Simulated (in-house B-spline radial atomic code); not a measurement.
# Og⁶¹⁺: excited configurations

Wanted: excitation energies of Og⁶¹⁺ as differences of total energies (ΔSCF).

Program: in-house B-spline radial atomic code version 1. Level of theory: Dirac-Hartree-Fock, average of configuration, Fermi nucleus, basis-set limit. These are calculated values, not measurements, unless marked.

## Step 1: Starting point

- element: oganesson (Z = 118)
- charge: +61
- electrons: 57
- configuration: [Kr] 4d10 4f11
- Hamiltonian: Dirac-Coulomb
- nucleus: Fermi, rms radius 6.135 fm

Outer shells as boxes (Hund's rule):

[Kr] 4d10 4f11
```
[Kr] core
4d [↑↓][↑↓][↑↓][↑↓][↑↓]
4f [↑↓][↑↓][↑↓][↑↓][↑ ][↑ ][↑ ]
```

The boxes draw the filling by Hund's rule, which heavy ions in jj coupling don't follow; these runs average over all states of the configuration.

The configuration is taken from the isoelectronic series, and need not be the lowest at this charge.

Settings, as recorded:

```ini
Z = 118
electrons = 57.0
configuration = [Kr] 4d10 4f11
hamiltonian = dirac
method = hf
spin_polarised = False
nucleus = fermi
rms_radius = 6.1351936736526005
mass_number = 295
atomic_mass = 295.216178
speed_of_light = 137.035999084
```

The reference is known from an earlier run: -52176.002197 hartree in all. Up to eight levels, counted from the top:

| orbital | occupation | energy (eV) | <r> (bohr) |
| --- | --- | --- | --- |
| 3d5/2 | 6 | -10119.9 | 0.1034 |
| 4s1/2 | 2 | -6555.48 | 0.2040 |
| 4p1/2 | 2 | -6293.00 | 0.1985 |
| 4p3/2 | 4 | -5161.01 | 0.2394 |
| 4d3/2 | 4 | -4747.44 | 0.2288 |
| 4d5/2 | 6 | -4569.64 | 0.2391 |
| 4f5/2 | 4.71429 | -4058.77 | 0.2155 |
| 4f7/2 | 6.28571 | -4004.01 | 0.2202 |

## Step 2: [Kr] 4d9 4f11 6g1

The settings differ from step 1 so:

```diff
@@ -2,3 +2,3 @@
 electrons = 57.0
-configuration = [Kr] 4d10 4f11
+configuration = [Kr] 4d9 4f11 6g1
 hamiltonian = dirac
```

The program writes no log. Results of the run, from its result record (rounded, main fields):

```text
{
  "status": "converged",
  "scf [iteration, energy, orbital gradient]": [
    [1, -51837.4956679, 11.2],
    [2, -52050.4517162, 2.32],
    [3, -52059.5601467, 0.896],
    [4, -52060.9657161, 0.347],
    [5, -52061.2034556, 0.0762],
    [6, -52061.216439, 0.00157],
    [7, -52061.2164431, 1.14e-05],
    [8, -52061.2164431, 2.95e-07]
  ],
  "energy [hartree]": {"total": -52061.2164431, "kinetic": 80603.1210691, "nuclear": -143079.577733, "coulomb": 11028.7454692, "exact_exchange": -613.505248209},
  "breit [hartree]": {"gaunt": 106.7596, "retardation": -10.39421, "frequency_dependence": -3.168608},
  "qed [hartree]": {"uehling": -46.63282, "wichmann_kroll": 3.012255},
  "recoil [hartree]": 0.04334072,
  "orbitals [hartree, bohr; first row names the columns]": [
    ["name", "occ", "eps", "<r>"],
    ["1s1/2", 2.0, -8299.8907, 0.0088231],
    ["2s1/2", 2.0, -1831.5405, 0.0361],
    ["2p1/2", 2.0, -1794.9395, 0.027415],
    ["2p3/2", 4.0, -1250.9539, 0.041923],
    ["3s1/2", 2.0, -580.38427, 0.096382],
    ["3p1/2", 2.0, -561.36266, 0.088414],
    ["3p3/2", 4.0, -426.43509, 0.11377],
    ["3d3/2", 4.0, -395.725, 0.096792],
    ["3d5/2", 6.0, -374.38025, 0.10345],
    ["4s1/2", 2.0, -242.74611, 0.20361],
    ["4p1/2", 2.0, -233.08841, 0.19806],
    ["4p3/2", 4.0, -191.2647, 0.23879],
    ["4d3/2", 3.6, -176.24893, 0.2279],
    ["4d5/2", 5.4, -169.66773, 0.23807],
    ["4f5/2", 4.7143, -150.97288, 0.2145],
    ["4f7/2", 6.2857, -148.94073, 0.21912],
    ["6g7/2", 0.44444, -55.727546, 0.66569],
    ["6g9/2", 0.55556, -55.58063, 0.66852]
  ],
  "sum_r [bohr^k]": {"-1": 1214.104, "1": 9.06522, "2": 2.336537},
  "energy_minus_base [hartree]": 114.785754
}
```

Run time: 0.71 s. Hardware: 1 thread, shared host.

energy_minus_base is the energy less that of the reference run.

## Step 3: Configuration [Kr] 4d10 4f10 6d1

The settings differ from step 2 so:

```diff
@@ -2,3 +2,3 @@
 electrons = 57.0
-configuration = [Kr] 4d9 4f11 6g1
+configuration = [Kr] 4d10 4f10 6d1
 hamiltonian = dirac
```

Result record:

```text
{
  "status": "converged",
  "scf [iteration, energy, orbital gradient]": [
    [1, -51876.5941254, 10.5],
    [2, -52082.653831, 2.04],
    [3, -52091.5128404, 0.81],
    [4, -52092.8758772, 0.321],
    [5, -52093.1052549, 0.0685],
    [6, -52093.1179628, 0.00131],
    [7, -52093.1179657, 7.14e-06],
    [8, -52093.1179657, 1.41e-07]
  ],
  "energy [hartree]": {"total": -52093.1179657, "kinetic": 80644.6678013, "nuclear": -143150.617934, "coulomb": 11028.0224494, "exact_exchange": -615.190282432},
  "breit [hartree]": {"gaunt": 106.9513, "retardation": -10.42343, "frequency_dependence": -3.171709},
  "qed [hartree]": {"uehling": -46.62959, "wichmann_kroll": 3.012055},
  "recoil [hartree]": 0.04336535,
  "orbitals [hartree, bohr; first row names the columns]": [
    ["name", "occ", "eps", "<r>"],
    ["1s1/2", 2.0, -8299.2685, 0.0088231],
    ["2s1/2", 2.0, -1831.0858, 0.036104],
    ["2p1/2", 2.0, -1794.4228, 0.027418],
    ["2p3/2", 4.0, -1250.5729, 0.041932],
    ["3s1/2", 2.0, -580.46942, 0.096409],
    ["3p1/2", 2.0, -561.39489, 0.088443],
    ["3p3/2", 4.0, -426.57045, 0.1138],
    ["3d3/2", 4.0, -395.78924, 0.096733],
    ["3d5/2", 6.0, -374.48037, 0.10337],
    ["4s1/2", 2.0, -242.99939, 0.20358],
    ["4p1/2", 2.0, -233.37134, 0.19804],
    ["4p3/2", 4.0, -191.50696, 0.23869],
    ["4d3/2", 4.0, -176.34829, 0.22791],
    ["4d5/2", 6.0, -169.75582, 0.23809],
    ["4f5/2", 4.2857, -151.23487, 0.21434],
    ["4f7/2", 5.7143, -149.19775, 0.21896],
    ["6d3/2", 0.4, -65.817726, 0.66309],
    ["6d5/2", 0.6, -64.43015, 0.67831]
  ],
  "sum_r [bohr^k]": {"-1": 1214.706, "1": 9.08471, "2": 2.3479},
  "energy_minus_base [hartree]": 82.8842317
}
```

Run time: 0.58 s. Hardware: 1 thread, shared host.

## Step 4: Configuration [Kr] 4d10 4f10 5p1

The settings differ from step 3 so:

```diff
@@ -2,3 +2,3 @@
 electrons = 57.0
-configuration = [Kr] 4d10 4f10 6d1
+configuration = [Kr] 4d10 4f10 5p1
 hamiltonian = dirac
```

Result record:

```text
{
  "status": "converged",
  "scf [iteration, energy, orbital gradient]": [
    [1, -51925.3953374, 10.6],
    [2, -52129.9802861, 2.23],
    [3, -52138.7713587, 0.885],
    [4, -52140.1231394, 0.35],
    [5, -52140.350985, 0.0727],
    [6, -52140.3635133, 0.00144],
    [7, -52140.3635161, 5.3e-06],
    [8, -52140.3635161, 2.2e-07]
  ],
  "energy [hartree]": {"total": -52140.3635161, "kinetic": 80717.9837213, "nuclear": -143323.280543, "coulomb": 11081.0302271, "exact_exchange": -616.096921598},
  "breit [hartree]": {"gaunt": 107.1049, "retardation": -10.44358, "frequency_dependence": -3.181118},
  "qed [hartree]": {"uehling": -46.64151, "wichmann_kroll": 3.013033},
  "recoil [hartree]": 0.0433351,
  "orbitals [hartree, bohr; first row names the columns]": [
    ["name", "occ", "eps", "<r>"],
    ["1s1/2", 2.0, -8297.9281, 0.0088232],
    ["2s1/2", 2.0, -1829.9708, 0.036106],
    ["2p1/2", 2.0, -1793.2719, 0.02742],
    ["2p3/2", 4.0, -1249.4914, 0.041934],
    ["3s1/2", 2.0, -579.49773, 0.096416],
    ["3p1/2", 2.0, -560.41908, 0.088449],
    ["3p3/2", 4.0, -425.62409, 0.11381],
    ["3d3/2", 4.0, -394.81126, 0.09675],
    ["3d5/2", 6.0, -373.51061, 0.10339],
    ["4s1/2", 2.0, -242.16252, 0.20364],
    ["4p1/2", 2.0, -232.53512, 0.1981],
    ["4p3/2", 4.0, -190.71657, 0.23885],
    ["4d3/2", 4.0, -175.52138, 0.22814],
    ["4d5/2", 6.0, -168.93749, 0.23832],
    ["4f5/2", 4.2857, -150.38932, 0.21457],
    ["4f7/2", 5.7143, -148.35523, 0.21919],
    ["5p1/2", 0.33333, -122.92442, 0.36746],
    ["5p3/2", 0.66667, -106.90143, 0.42477]
  ],
  "sum_r [bohr^k]": {"-1": 1216.17, "1": 8.823893, "2": 2.028085},
  "energy_minus_base [hartree]": 35.6386813
}
```

Run time: 0.54 s. Hardware: 1 thread, shared host.

## Step 5: Configuration [Kr] 4d10 4f10 8f1

The settings differ from step 4 so:

```diff
@@ -2,3 +2,3 @@
 electrons = 57.0
-configuration = [Kr] 4d10 4f10 5p1
+configuration = [Kr] 4d10 4f10 8f1
 hamiltonian = dirac
```

Result record:

```text
{
  "status": "converged",
  "scf [iteration, energy, orbital gradient]": [
    [1, -51843.401498, 10.5],
    [2, -52050.9933063, 2.03],
    [3, -52059.2595959, 0.814],
    [4, -52060.5554082, 0.326],
    [5, -52060.7800217, 0.0671],
    [6, -52060.791466, 0.00127],
    [7, -52060.7914684, 7.08e-06],
    [8, -52060.7914684, 2.15e-07]
  ],
  "energy [hartree]": {"total": -52060.7914684, "kinetic": 80610.748145, "nuclear": -143038.933496, "coulomb": 10982.2914381, "exact_exchange": -614.897555669},
  "breit [hartree]": {"gaunt": 106.9081, "retardation": -10.41598, "frequency_dependence": -3.171428},
  "qed [hartree]": {"uehling": -46.63052, "wichmann_kroll": 3.012114},
  "recoil [hartree]": 0.04333933,
  "orbitals [hartree, bohr; first row names the columns]": [
    ["name", "occ", "eps", "<r>"],
    ["1s1/2", 2.0, -8300.2214, 0.0088231],
    ["2s1/2", 2.0, -1832.0147, 0.036103],
    ["2p1/2", 2.0, -1795.361, 0.027418],
    ["2p3/2", 4.0, -1251.4908, 0.041931],
    ["3s1/2", 2.0, -581.31241, 0.096403],
    ["3p1/2", 2.0, -562.24693, 0.088437],
    ["3p3/2", 4.0, -427.39746, 0.11379],
    ["3d3/2", 4.0, -396.63228, 0.096722],
    ["3d5/2", 6.0, -375.31601, 0.10336],
    ["4s1/2", 2.0, -243.76334, 0.20354],
    ["4p1/2", 2.0, -234.13735, 0.198],
    ["4p3/2", 4.0, -192.25214, 0.23861],
    ["4d3/2", 4.0, -177.09582, 0.22784],
    ["4d5/2", 6.0, -170.49751, 0.23801],
    ["4f5/2", 4.2857, -151.99276, 0.21424],
    ["4f7/2", 5.7143, -149.953, 0.21885],
    ["8f5/2", 0.42857, -32.757001, 1.3231],
    ["8f7/2", 0.57143, -32.581126, 1.3309]
  ],
  "sum_r [bohr^k]": {"-1": 1213.76, "1": 9.737538, "2": 3.824312},
  "energy_minus_base [hartree]": 115.210729
}
```

It took 0.64 s on 1 thread, shared host.

Radial density 4πr²n(r) and radial functions P(r) = rR(r):

| r (bohr) | 4πr²n | 4f7/2 | 8f7/2 |
| --- | --- | --- | --- |
| 0.00120 | 122.5 | 0.0000 | 0.0000 |
| 0.00185 | 167.1 | 0.0000 | 0.0000 |
| 0.00286 | 208.7 | 0.0000 | 0.0000 |
| 0.00442 | 230.0 | 0.0001 | 0.0000 |
| 0.00684 | 217.3 | 0.0004 | 0.0002 |
| 0.0106 | 188.2 | 0.0019 | 0.0008 |
| 0.0163 | 196.2 | 0.0087 | 0.0037 |
| 0.0252 | 237.1 | 0.0378 | 0.0158 |
| 0.0389 | 215.8 | 0.1446 | 0.0595 |
| 0.0602 | 210.1 | 0.4682 | 0.1850 |
| 0.0929 | 232.1 | 1.1715 | 0.4141 |
| 0.144 | 150.8 | 2.0668 | 0.4970 |
| 0.222 | 157.3 | 2.1949 | -0.1077 |
| 0.343 | 41.79 | 1.1348 | -0.5498 |
| 0.529 | 1.360 | 0.1974 | 0.6572 |
| 0.818 | 0.4182 | 0.0060 | -0.6334 |
| 1.26 | 0.4540 | 0.0000 | 0.6573 |
| 1.95 | 0.2921 | 0.0000 | 0.5472 |
| 3.02 | 3.397e-05 | 0.0000 | 0.0060 |
| 4.66 | 2.323e-09 | 0.0000 | 0.0000 |

On the record's full grid the radial density has clear maxima near r = 0.0044, 0.025, 0.075, 0.18, 0.82, 1.6 bohr.

## Step 6: Configuration [Kr] 4d10 4f10 7d1

The settings differ from step 5 so:

```diff
@@ -2,3 +2,3 @@
 electrons = 57.0
-configuration = [Kr] 4d10 4f10 8f1
+configuration = [Kr] 4d10 4f10 7d1
 hamiltonian = dirac
```

Result record:

```text
{
  "status": "converged",
  "scf [iteration, energy, orbital gradient]": [
    [1, -51857.3368866, 10.5],
    [2, -52064.1108224, 2.04],
    [3, -52072.8183373, 0.812],
    [4, -52074.1650906, 0.322],
    [5, -52074.3936296, 0.0682],
    [6, -52074.4060011, 0.0013],
    [7, -52074.4060039, 7.04e-06],
    [8, -52074.4060039, 1.64e-07]
  ],
  "energy [hartree]": {"total": -52074.4060039, "kinetic": 80625.3965064, "nuclear": -143085.407533, "coulomb": 11000.5936471, "exact_exchange": -614.988624599},
  "breit [hartree]": {"gaunt": 106.9304, "retardation": -10.41965, "frequency_dependence": -3.171677},
  "qed [hartree]": {"uehling": -46.63011, "wichmann_kroll": 3.012088},
  "recoil [hartree]": 0.04335281,
  "orbitals [hartree, bohr; first row names the columns]": [
    ["name", "occ", "eps", "<r>"],
    ["1s1/2", 2.0, -8299.8248, 0.0088231],
    ["2s1/2", 2.0, -1831.6345, 0.036104],
    ["2p1/2", 2.0, -1794.9747, 0.027418],
    ["2p3/2", 4.0, -1251.1174, 0.041932],
    ["3s1/2", 2.0, -580.97963, 0.096405],
    ["3p1/2", 2.0, -561.90947, 0.08844],
    ["3p3/2", 4.0, -427.07106, 0.11379],
    ["3d3/2", 4.0, -396.29864, 0.096727],
    ["3d5/2", 6.0, -374.98596, 0.10336],
    ["4s1/2", 2.0, -243.4586, 0.20355],
    ["4p1/2", 2.0, -233.83209, 0.19801],
    ["4p3/2", 4.0, -191.95218, 0.23863],
    ["4d3/2", 4.0, -176.79589, 0.22786],
    ["4d5/2", 6.0, -170.19935, 0.23803],
    ["4f5/2", 4.2857, -151.69005, 0.21427],
    ["4f7/2", 5.7143, -149.65107, 0.21888],
    ["7d3/2", 0.4, -46.768632, 0.94976],
    ["7d5/2", 0.6, -45.940069, 0.9677]
  ],
  "sum_r [bohr^k]": {"-1": 1214.154, "1": 9.371225, "2": 2.87396},
  "energy_minus_base [hartree]": 101.596194
}
```

Wall time 0.59 s (1 thread, shared host).

## Step 7: The excitation energies

| net move | configuration | energy above the reference (eV) | largest <r> (bohr) |
| --- | --- | --- | --- |
| 4f → 5p | [Kr] 4d10 4f10 5p1 | 969.78 | 0.425 |
| 4f → 6d | [Kr] 4d10 4f10 6d1 | 2255.39 | 0.678 |
| 4f → 7d | [Kr] 4d10 4f10 7d1 | 2764.57 | 0.968 |
| 4d → 6g | [Kr] 4d9 4f11 6g1 | 3123.48 | 0.669 |
| 4f → 8f | [Kr] 4d10 4f10 8f1 | 3135.04 | 1.33 |

Quantum defects of the promoted electron, δ = n − ζ/√(−2ε) with ζ = 62 and ε its orbital energy in hartree:

| promotion | δ |
| --- | --- |
| 4f → 5p | 0.862 |
| 4f → 6d | 0.562 |
| 4f → 7d | 0.555 |
| 4d → 6g | 0.123 |
| 4f → 8f | 0.328 |

**Reading.** The lowest of them is 4f → 5p at 969.78 eV and the highest 4f → 8f at 3135.04 eV. Of those tabulated, the defect is largest for 5p (0.86) and least for 6g (0.12); at this charge much of the defect is relativistic. Two partly filled shells share a symmetry and can mix in the average, which may lower the energy, for: 4f → 8f. These are averages over configurations, without correlation, not spectroscopic levels.
